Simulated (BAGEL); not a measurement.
# Si2NH6F (SMILES F[SiH2]N[SiH3]) at HF/STO-3G (density fitting with qzvpp-jkfit)

Aim: the energy change on altering one bond length of Si2NH6F at HF/STO-3G (density fitting with qzvpp-jkfit), from 2 runs. 

The results are computed with BAGEL 1.2.2.

1 further run of the same task is left out (set aside as unsound or not needed).

## Step 1: The structure to begin with

Si2NH6F has 10 atoms, charge 0, and is taken as a singlet. SMILES: `F[SiH2]N[SiH3]`. The shape is that of a PBE0-D4/def2-TZVP optimisation. This is one conformer, not always the lowest.

Bond lengths: F1–Si2 1.602 Å, Si2–N3 1.706 Å, N3–Si4 1.733 Å, Si2–H5 1.480 Å, Si2–H6 1.478 Å, N3–H7 1.011 Å, Si4–H8 1.487 Å, Si4–H9 1.487 Å, Si4–H10 1.483 Å. Some angles: F1–Si2–N3 112.6°, Si2–N3–Si4 128.2°, F1–Si2–H5 106.0°, F1–Si2–H6 106.5°, N3–Si2–H5 109.3°, N3–Si2–H6 108.9°, Si2–N3–H7 115.6°, Si4–N3–H7 115.9°, N3–Si4–H8 110.9°, N3–Si4–H9 112.0°.

## Step 2: The energy at HF/STO-3G (density fitting with qzvpp-jkfit)

calc.json reads:

```json
{ "bagel": [

{
  "title": "molecule",
  "basis": "sto-3g",
  "df_basis": "qzvpp-jkfit",
  "angstrom": true,
  "geometry": [
    { "atom": "F", "xyz": [      -1.561500,       0.994300,      -1.776700 ] },
    { "atom": "Si", "xyz": [      -0.375000,       1.301800,      -0.745900 ] },
    { "atom": "N", "xyz": [       0.514800,      -0.094800,      -0.335900 ] },
    { "atom": "Si", "xyz": [       0.194800,      -1.236100,       0.928700 ] },
    { "atom": "H", "xyz": [       0.517200,       2.267200,      -1.426700 ] },
    { "atom": "H", "xyz": [      -1.010100,       1.839400,       0.475900 ] },
    { "atom": "H", "xyz": [       1.264300,      -0.336200,      -0.970000 ] },
    { "atom": "H", "xyz": [       1.391500,      -1.422100,       1.791600 ] },
    { "atom": "H", "xyz": [      -0.186300,      -2.569800,       0.392000 ] },
    { "atom": "H", "xyz": [      -0.924400,      -0.683300,       1.730300 ] }
  ]
},

{
  "title": "hf"
},

{
  "title": "print",
  "file": "orbitals.molden",
  "orbitals": true
}

]}
```

Run with:

```console
$ BAGEL_NUM_THREADS=1 BAGEL calc.json > calc.out
```

Standard output:

```text
* using 1 threads per process

  ===============================================================
  ===============================================================

  *** Geometry ***

  { "atom" : "F", "xyz" : [     -2.950807,      1.878955,     -3.357476 ] },
  { "atom" : "Si", "xyz" : [     -0.708647,      2.460045,     -1.409547 ] },
  { "atom" : "N", "xyz" : [      0.972831,     -0.179146,     -0.634759 ] },
  { "atom" : "Si", "xyz" : [      0.368119,     -2.335890,      1.754989 ] },
  { "atom" : "H", "xyz" : [      0.977366,      4.284387,     -2.696072 ] },
  { "atom" : "H", "xyz" : [     -1.908812,      3.475962,      0.899321 ] },
  { "atom" : "H", "xyz" : [      2.389181,     -0.635326,     -1.833034 ] },
  { "atom" : "H", "xyz" : [      2.629554,     -2.687380,      3.385633 ] },
  { "atom" : "H", "xyz" : [     -0.352056,     -4.856218,      0.740773 ] },
  { "atom" : "H", "xyz" : [     -1.746863,     -1.291250,      3.269793 ] },

  Number of auxiliary basis functions:      518

  Since a DF basis is specified, we compute 2- and 3-index integrals:
    o Being stored without compression. Storage requirement is 0.005 GB

  Number of basis functions:       34
  Number of electrons      :       50

    * METHOD: MOLECULE                             0.21

  *** RHF ***

  === Nuclear Repulsion ===
   227.5472237080

      * DIIS with orbital gradients will be used.

  === RHF iteration (sto-3g) ===
      0       -726.46045245          0.01194036           0.03
      1       -726.52765709          0.00246242           0.03
      2       -726.53074401          0.00072815           0.03
      3       -726.53110727          0.00019229           0.03
      4       -726.53113478          0.00003727           0.03
      5       -726.53113606          0.00000338           0.03
      6       -726.53113607          0.00000063           0.03
      7       -726.53113607          0.00000021           0.03
      8       -726.53113607          0.00000004           0.03
      9       -726.53113607          0.00000001           0.03
     10       -726.53113607          0.00000000           0.03
    * SCF iteration converged.

    * Permanent dipole moment:
           (   -0.411246,     0.041210,    -0.173925) a.u.

    * METHOD: HF                                   0.40

    * METHOD: PRINT                                0.00

  ===============================================================
```

Run time: 0.75 s. Hardware: 1 thread of Arm Neoverse V1, shared host; peak memory 0.083 GiB.

## Step 3: The distorted shape

input.json reads:

```json
{ "bagel" : [

{
  "title" : "molecule",
  "basis" : "sto-3g",
  "df_basis" : "qzvpp-jkfit",
  "angstrom" : true,
  "geometry" : [
    { "atom" : "F", "xyz" : [   -0.218453,    0.330936,   -2.738625 ] },
    { "atom" : "Si", "xyz" : [    0.968047,    0.638436,   -1.707825 ] },
    { "atom" : "N", "xyz" : [    1.857847,   -0.758164,   -1.297825 ] },
    { "atom" : "Si", "xyz" : [    1.537847,   -1.899464,   -0.033225 ] },
    { "atom" : "H", "xyz" : [    1.860247,    1.603836,   -2.388625 ] },
    { "atom" : "H", "xyz" : [    0.332947,    1.176036,   -0.486025 ] },
    { "atom" : "H", "xyz" : [    2.607347,   -0.999564,   -1.931925 ] },
    { "atom" : "H", "xyz" : [    2.734547,   -2.085464,    0.829675 ] },
    { "atom" : "H", "xyz" : [    1.156747,   -3.233164,   -0.569925 ] },
    { "atom" : "H", "xyz" : [   -0.924400,   -0.683300,    1.730300 ] }
  ]
},
{
  "title" : "hf"
},
{
  "title" : "print",
  "file" : "orbitals.molden",
  "orbitals" : true
}

]}
```

Run with:

```console
$ BAGEL_NUM_THREADS=1 BAGEL input.json > input.out
```

Standard output:

```text
* using 1 threads per process

  ===============================================================
  ===============================================================

  *** Geometry ***

  { "atom" : "F", "xyz" : [     -0.412816,      0.625378,     -5.175251 ] },
  { "atom" : "Si", "xyz" : [      1.829344,      1.206469,     -3.227322 ] },
  { "atom" : "N", "xyz" : [      3.510822,     -1.432722,     -2.452534 ] },
  { "atom" : "Si", "xyz" : [      2.906110,     -3.589467,     -0.062786 ] },
  { "atom" : "H", "xyz" : [      3.515357,      3.030811,     -4.513847 ] },
  { "atom" : "H", "xyz" : [      0.629179,      2.222386,     -0.918454 ] },
  { "atom" : "H", "xyz" : [      4.927172,     -1.888902,     -3.650809 ] },
  { "atom" : "H", "xyz" : [      5.167545,     -3.940956,      1.567859 ] },
  { "atom" : "H", "xyz" : [      2.185935,     -6.109794,     -1.077002 ] },
  { "atom" : "H", "xyz" : [     -1.746863,     -1.291250,      3.269793 ] },

  Number of auxiliary basis functions:      518

  Since a DF basis is specified, we compute 2- and 3-index integrals:
    o Being stored without compression. Storage requirement is 0.005 GB

  Number of basis functions:       34
  Number of electrons      :       50

    * METHOD: MOLECULE                             0.21

  *** RHF ***

  === Nuclear Repulsion ===
   223.3391658471

      * DIIS with orbital gradients will be used.

  === RHF iteration (sto-3g) ===
      0       -725.96126409          0.01445504           0.03
      1       -725.90917640          0.01494735           0.03
      2       -726.16625341          0.00588746           0.03
      3       -726.18859568          0.00209440           0.03
      4       -726.19124175          0.00061004           0.03
      5       -726.19143237          0.00020310           0.03
      6       -726.19145438          0.00006128           0.03
      7       -726.19145658          0.00000233           0.03
      8       -726.19145659          0.00000040           0.03
      9       -726.19145659          0.00000009           0.03
     10       -726.19145659          0.00000003           0.03
     11       -726.19145659          0.00000001           0.03
    * SCF iteration converged.

    * Permanent dipole moment:
           (   -0.984186,     0.270221,     0.286626) a.u.

    * METHOD: HF                                   0.43

    * METHOD: PRINT                                0.00

  ===============================================================
```

Run time: 0.79 s. Hardware: 1 thread of Arm Neoverse V1, shared host; peak memory 0.083 GiB.

## Step 4: Summary of results

Level: HF/STO-3G (density fitting with qzvpp-jkfit).

| quantity | value |
| --- | --- |
| first shape: total energy | -726.53114 Eh |
| first shape: dipole moment | 1.14 D |
| first shape: HOMO energy | -8.01 eV |
| first shape: LUMO energy | 12.44 eV |
| first shape: HOMO–LUMO gap | 20.44 eV |
| distorted shape: total energy | -726.19146 Eh |
| distorted shape: dipole moment | 2.69 D |
| distorted shape: HOMO energy | -4.10 eV |
| distorted shape: LUMO energy | 2.27 eV |
| distorted shape: HOMO–LUMO gap | 6.37 eV |
| energy change with the Si4–H10 bond stretched from 1.483 to 3.264 Å | 9.243 eV |

In words: One bond (distorted shape) is far stretched, which a spin-restricted single reference describes badly; a broken-symmetry solution may lie lower. With the Si4–H10 bond stretched from 1.483 to 3.264 Å the energy rises by 9.24 eV (892 kJ/mol). The first shape isn't relaxed at this level, so the change isn't measured from a minimum. A restricted reference can't describe the breaking bond well at this length. The minimal basis adds a large error of its own.
